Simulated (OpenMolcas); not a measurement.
# Pd²⁺ among point charges: CASSCF and CASPT2 levels and susceptibility

How does a field of 2 point charges split the states of Pd²⁺, and what χT follows?

The numbers are computed with OpenMolcas 26.06 (state-averaged CASSCF and CASPT2, spin-orbit coupling by RASSI with atomic mean-field integrals), except any that are marked as measured or tabulated.

## Step 1: The system

```
Species                           : Pd²⁺ (palladium, Z = 46, 44 electrons)
Basis                             : ANO-RCC-VDZP [6s5p3d1f], 43 functions
Scalar Hamiltonian                : DKH2, point nucleus
Inactive shells                   : 1s 2s 2p 3s 3p 3d 4s 4p
Active space                      : 8 electrons in 5 orbitals (4d)
Some configurations of this space : 4d⁸
Orbitals                          : optimised for each spin and parity, averaged over all roots
```

The outer shells:

4d8
```
4d [↑↓][↑↓][↑↓][↑ ][↑ ]
```

The ion sits among 2 point charges of -3 e arranged as a linear pair (D∞h), 1.96 Å from the ion.

The work runs as a chain of OpenMolcas steps in one folder; each step below is one input file. Labels, J, g values, rates, χT and fits are worked out afterwards by a script from the matrices that RASSI stores. The input lists half of the charges; inversion (Group=XYZ) makes the rest.

## Step 2: Basis and integrals

The input, a.inp:

```
&GATEWAY
Coord
1

Pd 0.0 0.0 0.0
Basis=ANO-RCC-VDZP
Group=XYZ
NoMove
AngMom=0.0 0.0 0.0
AMFI
XField
1 Angstrom 0
0.000000 0.000000 1.960000 -3.000000
&SEWARD
```

On the command line:

```sh
$ OMP_NUM_THREADS=1 MOLCAS_MEM=1689 MOLCAS_PROJECT=a pymolcas a.inp > a.log
```

The program printed:

```text
Basis set label: PD.ANO-RCC...6S5P3D1F.

      Electronic valence basis set:
      ------------------
      Associated Effective Charge  46.000000 au
      Associated Actual Charge     46.000000 au
      Nuclear Model: Point charge

      Shell  nPrim  nBasis  Cartesian Spherical Contaminant
         s      21       6        X
         p      18       5        X
         d      13       3                 X
         f       6       1                 X
                  Relativistic Douglas-Kroll-Hess integrals:
                    - DKH order of Hamiltonian: 2
                    - DKH order of Properties : 0
                  Atomic mean-field integrals
```

## Step 3: Reference wave functions, triplets of even parity, 10 roots

The input, a.inp:

```
&RASSCF
FileOrb=start.orb
Symmetry=1
Spin=3
nActEl=8 0 0
Inactive=9 9
Ras2=5 0
CIRoot=10 10 1
SDav=10
CIMx=300
Iter=120 100
PrWF=0.3
OrbListing=Nothing
MaxOrb=0
>>> COPY $Project.JobIph JOB001
```

start.orb holds the contracted functions of the basis, ordered by shell, or the orbitals of the step before.

The program printed, shortened:

```text
[...]
      Number of active orbitals                  5
[...]
      Spin quantum number                      1.0
[...]
      Active orbitals                            5   0
[...]
      Number of CSFs                            10
      Number of root(s) required                10
[...]
      Convergence after 14 iterations
[...]
      Natural orbitals and occupation numbers for root  1
      sym 1:   1.982303   1.017697   2.000000   1.017697   1.982303
      Natural orbitals and occupation numbers for root  2
      sym 1:   2.000000   1.948790   1.051210   1.051210   1.948790
      Natural orbitals and occupation numbers for root  3
      sym 1:   2.000000   1.051210   1.051210   1.948790   1.948790
::    RASSCF root number  1 Total energy:  -5044.43537747
::    RASSCF root number  2 Total energy:  -5044.42980267
::    RASSCF root number  3 Total energy:  -5044.42980267
[...]
::    RASSCF root number  7 Total energy:  -5044.37092819
::    RASSCF root number  8 Total energy:  -5044.33599013
::    RASSCF root number  9 Total energy:  -5044.33599013
::    RASSCF root number 10 Total energy:  -5044.24326050
```

## Step 4: CASSCF: singlets of even parity, 15 roots

The input, a.inp:

```
&RASSCF
FileOrb=start.orb
Symmetry=1
Spin=1
nActEl=8 0 0
Inactive=9 9
Ras2=5 0
CIRoot=15 15 1
SDav=15
CIMx=300
Iter=120 100
PrWF=0.3
OrbListing=Nothing
MaxOrb=0
>>> COPY $Project.JobIph JOB002
```

The program printed, shortened:

```text
[...]
      Number of active orbitals                  5
[...]
      Spin quantum number                      0.0
[...]
      Active orbitals                            5   0
[...]
      Number of CSFs                            15
      Number of root(s) required                15
[...]
      Convergence after  8 iterations
[...]
      Natural orbitals and occupation numbers for root  1
      sym 1:   1.968323   1.976110   0.111134   1.976110   1.968323
      Natural orbitals and occupation numbers for root  2
      sym 1:   2.000000   1.981231   1.018769   1.018769   1.981231
      Natural orbitals and occupation numbers for root  3
      sym 1:   2.000000   1.018769   1.018770   1.981231   1.981231
::    RASSCF root number  1 Total energy:  -5044.39291343
::    RASSCF root number  2 Total energy:  -5044.38921594
::    RASSCF root number  3 Total energy:  -5044.38921594
[...]
::    RASSCF root number 12 Total energy:  -5044.28664893
::    RASSCF root number 13 Total energy:  -5044.21476136
::    RASSCF root number 14 Total energy:  -5044.21476136
::    RASSCF root number 15 Total energy:  -5044.14735633
```

## Step 5: State interaction with spin-orbit coupling

The input, a.inp:

```
&RASSI
NrOfJobIphs=2 10 15
1 2 3 4 5 6 7 8 9 10
1 2 3 4 5 6 7 8 9 10 11 12 13 14 15
IphNames
JOB001
JOB002
EJob
SpinOrbit
DIPRint=1.0
SOCoupling=1000.0
Subsets=2
Property=9
'ANGMOM' 1 'ANGMOM' 2 'ANGMOM' 3 'MLTPL  1' 1 'MLTPL  1' 2 'MLTPL  1' 3
'AMFI' 1 'AMFI' 2 'AMFI' 3
SOProperty=3
'ANGMOM' 1 'ANGMOM' 2 'ANGMOM' 3
```

The program printed, shortened:

```text
SPIN-FREE ENERGIES:
  (Shifted by EMIN (a.u.) =      -5044.4353774732)
 SF State       Relative EMIN(au)   Rel lowest level(eV)    D:o, cm**(-1)      L_eff
     1             0.0000000000        0.0000000000              0.0000         2.7
     2             0.0055748048        0.1516981668           1223.5282         2.4
     3             0.0055748048        0.1516981668           1223.5282         2.4
    11             0.0424640429        1.1555054737           9319.7802         2.9
    12             0.0461615356        1.2561193758          10131.2860         3.2
    13             0.0461615364        1.2561193955          10131.2862         3.2
     4             0.0611474412        1.6639066406          13420.3121         2.8
     5             0.0611474412        1.6639066406          13420.3121         2.8
    14             0.0639070580        1.7389996396          14025.9780         2.9
    15             0.0639070580        1.7389996396          14025.9780         2.9
[...]
Eigenvalues of complex Hamiltonian:
   -----------------------------------
  (Shifted by EMIN (a.u.) =      -5044.4353774732)
 SO State       Relative EMIN(au)   Rel lowest level(eV)    D:o, cm**(-1)     J-value
     1            -0.0075243122        0.0000000000              0.0000         3.6
     2            -0.0061572730        0.0371990328            300.0304         3.3
     3            -0.0061572730        0.0371990332            300.0304         3.3
     4             0.0001248016        0.2081429903           1678.7864         2.5
     5             0.0001248016        0.2081429903           1678.7864         2.5
     6             0.0092923571        0.4576048847           3690.8323         2.4
     7             0.0097380252        0.4697321316           3788.6451         2.1
     8             0.0097380252        0.4697321317           3788.6451         2.1
     9             0.0125292693        0.5456857513           4401.2524         1.6
    10             0.0452245075        1.4353685069          11577.0278         2.9
    11             0.0455359594        1.4438435452          11645.3836         2.9
[...]
```

These steps took 5.7 s in all on 1 thread of Arm Neoverse V1, shared host.

States without spin-orbit coupling:

| state | degeneracy | E (cm-1) | free-ion L (%) |
| --- | --- | --- | --- |
| 3Sigma | 1 | 0 | F (86) |
| 3Pi | 2 | 1224 | F (71) |
| 1Sigma | 1 | 9320 | G (53) |
| 1Pi | 2 | 10131 | G (66) |
| 3Delta | 2 | 13420 | F (100) |
| 1Delta | 2 | 14026 | D (56) |
| 3Phi | 2 | 14145 | F (100) |
| 3Pi | 2 | 21813 | P (71) |
| 1Sigma | 1 | 22738 | G (46) |
| 1Pi | 2 | 27757 | D (66) |
| 1Delta | 2 | 28467 | G (56) |
| 1Phi | 2 | 32642 | G (100) |
| 3Sigma | 1 | 42165 | P (86) |
| 1Gamma | 2 | 48420 | G (100) |
| 1Sigma | 1 | 63213 | S (81) |

With spin-orbit coupling:

```csv
E (cm-1),Degeneracy,2S+1,g
0.0,1,3,
300.0,2,3,0.00 0.00 3.31
1679,2,3,0.00 0.00 5.95
3691,1,3,
3789,2,3,0.00 0.00 2.63
4401,1,3,
11577,1,1,
11645,2,1,0.00 0.00 1.92
12934,2,3,0.00 0.00 7.66
13410,2,3,0.00 0.00 10.00
14588,2,3,0.00 0.00 3.76
14918,2,1,0.00 0.00 3.78
16357,2,3,0.00 0.00 6.34
16835,2,3,0.00 0.00 0.16
19283,2,3,0.00 0.00 2.58
22755,2,3,0.00 0.00 5.89
22827,2,3,0.00 0.00 1.99
22938,1,3,
24133,1,3,
25664,1,1,
30208,2,1,0.00 0.00 1.99
30615,2,1,0.00 0.00 4.04
34386,2,1,0.00 0.00 6.01
43572,1,3,
```

Principal g values are given for doublets only; a zero marks a field direction without first-order Zeeman splitting.

Powder χT (cm³ K/mol): 0.03 at 2 K, 0.07 at 5 K, 0.14 at 10 K, 0.28 at 20 K, 0.69 at 50 K, 1.35 at 100 K, 1.82 at 150 K, 2.10 at 200 K, 2.27 at 250 K, 2.37 at 300 K.

Orbitals of the lowest block (energies include the constant potential of the surroundings):

| shell | space | energy (hartree) | mean occupation | ⟨r²⟩ (bohr²) |
| --- | --- | --- | --- | --- |
| 1s | inactive | -898.4970 | 2.000 | 0.00133 |
| 2s | inactive | -133.8237 | 2.000 | 0.0224 |
| 2p | inactive | -119.7566 | 6.000 | 0.0177 |
| 3s | inactive | -25.0164 | 2.000 | 0.163 |
| 3p | inactive | -20.2591 | 6.000 | 0.165 |
| 3d | inactive | -12.6832 | 10.000 | 0.152 |
| 4s | inactive | -3.3052 | 2.000 | 1.03 |
| 4p | inactive | -1.8404 | 6.000 | 1.23 |
| 4d | RAS2 |  | 8.000 | 2.73 |

## Step 6: CASPT2: IPEA 0.25, imaginary shift 0.1 (closed shells correlated: 4s 4p)

The input, a.inp:

```
>>> COPY JOB001 $Project.JobIph
&CASPT2
Multistate=10 1 2 3 4 5 6 7 8 9 10
NoMult
Frozen=8 6
IPEA=0.25
Imaginary=0.1
MaxIter=60
WThr=0.0 0.3 0.05
PrWF=0.5
NoMix
>>> COPY JOB002 $Project.JobIph
&CASPT2
Multistate=15 1 2 3 4 5 6 7 8 9 10 11 12 13 14 15
NoMult
Frozen=8 6
IPEA=0.25
Imaginary=0.1
MaxIter=60
WThr=0.0 0.3 0.05
PrWF=0.5
NoMix
```

On the command line:

```sh
$ OMP_NUM_THREADS=1 MOLCAS_MEM=1689 MOLCAS_PROJECT=a pymolcas a.inp > a.log
```

The program printed:

```text
Orbital specifications:
      -----------------------

      Symmetry species                           1   2
                                                ag  au
      Frozen orbitals                            8   6
      Inactive orbitals                          1   3
      Active orbitals                            5   0
      Secondary orbitals                         7  13
      Deleted orbitals                           0   0
      Number of basis functions                 21  22
Type of calculation                        SS-CASPT2
      Fock operator                              state-specific
      IPEA shift                                 0.25
      Real shift                                 0.00
      Imaginary shift                            0.10
      The input orbitals will be transformed to quasi-canonical
Reference energy:       -5044.4353774732
      E2 (Non-variational):      -0.3740374439
      Shift correction:          -0.0002991781
      E2 (Variational):          -0.3743366220
      Total energy:           -5044.8097140952
      Residual norm:              0.0000001249
      Reference weight:           0.91707
      Contributions to the CASPT2 correlation energy
      Active & Virtual Only:         -0.1936993919
      One Inactive Excited:          -0.1311383942
      Two Inactive Excited:          -0.0491996579
Reference energy:       -5044.4298026684
      E2 (Non-variational):      -0.3603278297
      Shift correction:          -0.0002672355
      E2 (Variational):          -0.3605950653
      Total energy:           -5044.7903977336
      Residual norm:              0.0000009582
      Reference weight:           0.92358
      Contributions to the CASPT2 correlation energy
      Active & Virtual Only:         -0.1850506562
      One Inactive Excited:          -0.1264277232
      Two Inactive Excited:          -0.0488494503
::    CASPT2 Root  1     Total energy:  -5044.80971410
::    CASPT2 Root  2     Total energy:  -5044.79039773
::    CASPT2 Root  3     Total energy:  -5044.79039774
::    CASPT2 Root  4     Total energy:  -5044.72567062
::    CASPT2 Root  5     Total energy:  -5044.72565456
::    CASPT2 Root  6     Total energy:  -5044.74027343
::    CASPT2 Root  7     Total energy:  -5044.74027267
::    CASPT2 Root  8     Total energy:  -5044.71058132
::    CASPT2 Root  9     Total energy:  -5044.71058132
::    CASPT2 Root 10     Total energy:  -5044.61417921
Orbital specifications:
      -----------------------

      Symmetry species                           1   2
                                                ag  au
      Frozen orbitals                            8   6
      Inactive orbitals                          1   3
      Active orbitals                            5   0
      Secondary orbitals                         7  13
      Deleted orbitals                           0   0
      Number of basis functions                 21  22
Type of calculation                        SS-CASPT2
      Fock operator                              state-specific
      IPEA shift                                 0.25
      Real shift                                 0.00
      Imaginary shift                            0.10
      The input orbitals will be transformed to quasi-canonical
Reference energy:       -5044.3929134303
      E2 (Non-variational):      -0.3513086400
      Shift correction:          -0.0002009978
      E2 (Variational):          -0.3515096377
      Total energy:           -5044.7444230680
      Residual norm:              0.0000001028
      Reference weight:           0.92935
      Contributions to the CASPT2 correlation energy
      Active & Virtual Only:         -0.1830869665
      One Inactive Excited:          -0.1199685016
      Two Inactive Excited:          -0.0482531719
Reference energy:       -5044.3892159376
      E2 (Non-variational):      -0.3635339615
      Shift correction:          -0.0002273581
      E2 (Variational):          -0.3637613196
      Total energy:           -5044.7529772571
      Residual norm:              0.0000006225
      Reference weight:           0.92416
      Contributions to the CASPT2 correlation energy
      Active & Virtual Only:         -0.1853058709
      One Inactive Excited:          -0.1288867476
      Two Inactive Excited:          -0.0493413430
::    CASPT2 Root  1     Total energy:  -5044.74442307
::    CASPT2 Root  2     Total energy:  -5044.75297726
::    CASPT2 Root  3     Total energy:  -5044.75297726
::    CASPT2 Root  4     Total energy:  -5044.75350190
::    CASPT2 Root  5     Total energy:  -5044.75350003
::    CASPT2 Root  6     Total energy:  -5044.71628452
::    CASPT2 Root  7     Total energy:  -5044.68839076
::    CASPT2 Root  8     Total energy:  -5044.68839076
::    CASPT2 Root  9     Total energy:  -5044.66784015
::    CASPT2 Root 10     Total energy:  -5044.66783733
::    CASPT2 Root 11     Total energy:  -5044.66501265
::    CASPT2 Root 12     Total energy:  -5044.66501263
::    CASPT2 Root 13     Total energy:  -5044.58599918
::    CASPT2 Root 14     Total energy:  -5044.58599120
::    CASPT2 Root 15     Total energy:  -5044.53914590
```

This run took 1.9 s in all on 1 thread of Arm Neoverse V1, shared host.

SS-CASPT2: lowest energy less the reference's lowest, -0.3743 hartree; reference weights 0.912 to 0.929.

States without spin-orbit coupling:

| state | degeneracy | E (cm-1) | free-ion L (%) |
| --- | --- | --- | --- |
| 3Sigma | 1 | 0 | F (86) |
| 3Pi | 2 | 4239 | F (71) |
| 1Delta | 2 | 12337 | D (56) |
| 1Pi | 2 | 12452 | G (66) |
| 1Sigma | 1 | 14330 | G (53) |
| 3Phi | 2 | 15241 | F (100) |
| 3Delta | 2 | 18447 | F (100) |
| 1Sigma | 1 | 20505 | G (46) |
| 3Pi | 2 | 21757 | P (71) |
| 1Pi | 2 | 26627 | D (66) |
| 1Delta | 2 | 31138 | G (56) |
| 1Phi | 2 | 31758 | G (100) |
| 3Sigma | 1 | 42915 | P (86) |
| 1Gamma | 2 | 49101 | G (100) |
| 1Sigma | 1 | 59383 | S (81) |

With spin-orbit coupling:

```csv
E (cm-1),Degeneracy,2S+1,g
0,1,3,
260,2,3,0.00 0.00 3.77
3960,2,3,0.00 0.00 5.91
5590,2,3,0.00 0.00 2.20
6060,1,3,
6190,1,3,
13070,2,1,0.00 0.00 3.91
13380,2,1,0.00 0.00 1.97
13860,2,3,0.00 0.00 10.00
15510,2,3,0.00 0.00 6.46
15800,1,1,
17890,2,3,0.00 0.00 3.10
18580,2,3,0.00 0.00 7.53
20170,2,3,0.00 0.00 3.38
20830,2,3,0.00 0.00 0.39
21020,1,1,
22170,2,3,0.00 0.00 1.73
22350,2,3,0.00 0.00 5.68
23430,1,3,
24060,1,3,
28670,2,1,0.00 0.00 1.95
32590,2,1,0.00 0.00 4.02
32880,2,1,0.00 0.00 6.01
43570,1,3,
```

Powder χT (cm³ K/mol): 0.02 at 2 K, 0.06 at 5 K, 0.12 at 10 K, 0.25 at 20 K, 0.62 at 50 K, 1.19 at 100 K, 1.55 at 150 K, 1.75 at 200 K, 1.86 at 250 K, 1.92 at 300 K.

## Step 7: The methods side by side

A. CASSCF
B. SS-CASPT2, IPEA 0.25, imaginary shift 0.1 (closed shells correlated: 4s 4p)

| method | ground state | first state of that spin (cm-1) | first gap with spin-orbit (cm-1) | χT at 300 K |
| --- | --- | --- | --- | --- |
| A | 3Sigma | 3Pi 1224 | 300.0 | 2.37 |
| B | 3Sigma | 3Pi 4239 | 264.1 | 1.92 |

## Step 8: Summary of results

| quantity | value |
| --- | --- |
| method | SS-CASPT2, IPEA 0.25, imaginary shift 0.1 (closed shells correlated: 4s 4p) |
| spin-free ground state | 3Sigma, 1-fold in its orbital part |
| first state of the same spin within the active space | 3Pi at 4240 cm⁻¹ |
| lowest level | 1-fold |
| next level | 264.1 cm⁻¹ |
| χT at 300 K | 1.92 cm³ K/mol |
| effective moment at 300 K | 3.92 μB |

Cost by method:

| method | time of its own steps | time with the reference |
| --- | --- | --- |
| A. CASSCF | 5.7 s | 5.7 s |
| B. SS-CASPT2, IPEA 0.25, imaginary shift 0.1, +4s 4p | 1.9 s | 7.6 s |

Times are of one thread on a shared host.

What this shows: The spin-free ground state (3Sigma) comes to 86 % from free-ion F terms and keeps the highest spin of the shell. χT at 300 K is 1.92, against 1.00 cm³ K/mol for the spin alone, so orbital moment adds to it. The field of point charges can differ much from that of real complexes. Point charges carry no covalency, so the field is a model and not that of real ligands.
